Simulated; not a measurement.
# ScPd: the cost of one run

Computed with an electronic-structure code (DFT PBEsol, scalar-relativistic, plane waves, PAW, unless a step's input says otherwise).

1 further run of the same task is left out (set aside as unsound or not needed).

### Step 1. The starting structure

It takes space group Pm-3m (No. 221, cubic). The conventional cell has a = 3.268 Å, b = 3.268 Å, c = 3.268 Å, α = 90.00°, β = 90.00°, γ = 90.00°. Sc (site symmetry m-3m) is surrounded by 8 Pd at 2.83 Å. Pd (site symmetry m-3m) has 8 Sc at 2.83 Å as nearest neighbours.

Coordinates:

```
CELL_PARAMETERS angstrom
3.26786 0.00000 0.00000
0.00000 3.26786 0.00000
0.00000 0.00000 3.26786
ATOMIC_POSITIONS crystal
Sc 0.50000 0.50000 0.50000
Pd 0.00000 0.00000 0.00000
```

This cell was relaxed beforehand with the same method: volume 17.45 Å³/atom, gap on the mesh none (metal).

### Step 2. The bulk in the plane's own cell

To let mesh errors cancel, the bulk is computed in a cell built on the (001) plane.

Input file input.yaml:

```yaml
crystal:
  lattice:
    - [3.2678601055, 0.0, 0.0]
    - [0.0, 3.2678601055, 0.0]
    - [0.0, 0.0, 3.2678601055]
  atoms:
    - { symbol: Sc, position: [0.5, 0.5, 0.5] }
    - { symbol: Pd, position: [0.0, 0.0, 0.0] }
basis:
  ecutwfc: 420
kpoints:
  mp_grid: { grid: [10, 10, 12] }
hamiltonian:
  xc: pbesol
scf:
  occupations: { method: gaussian, width: 0.1 }
output:
  forces: true
  stress: true
  eigenvalues: true
```

Command:

```console
$ dft run input.yaml --threads 2 --pin off --max-ram 5120MiB --backend cpu --events-out ev --progress --plain --runs-dir out
```

Q: Estimate wall time and peak memory on 2 threads of Arm Neoverse V2, shared host.

About 1.9 s, with a peak of 0.37 GiB.
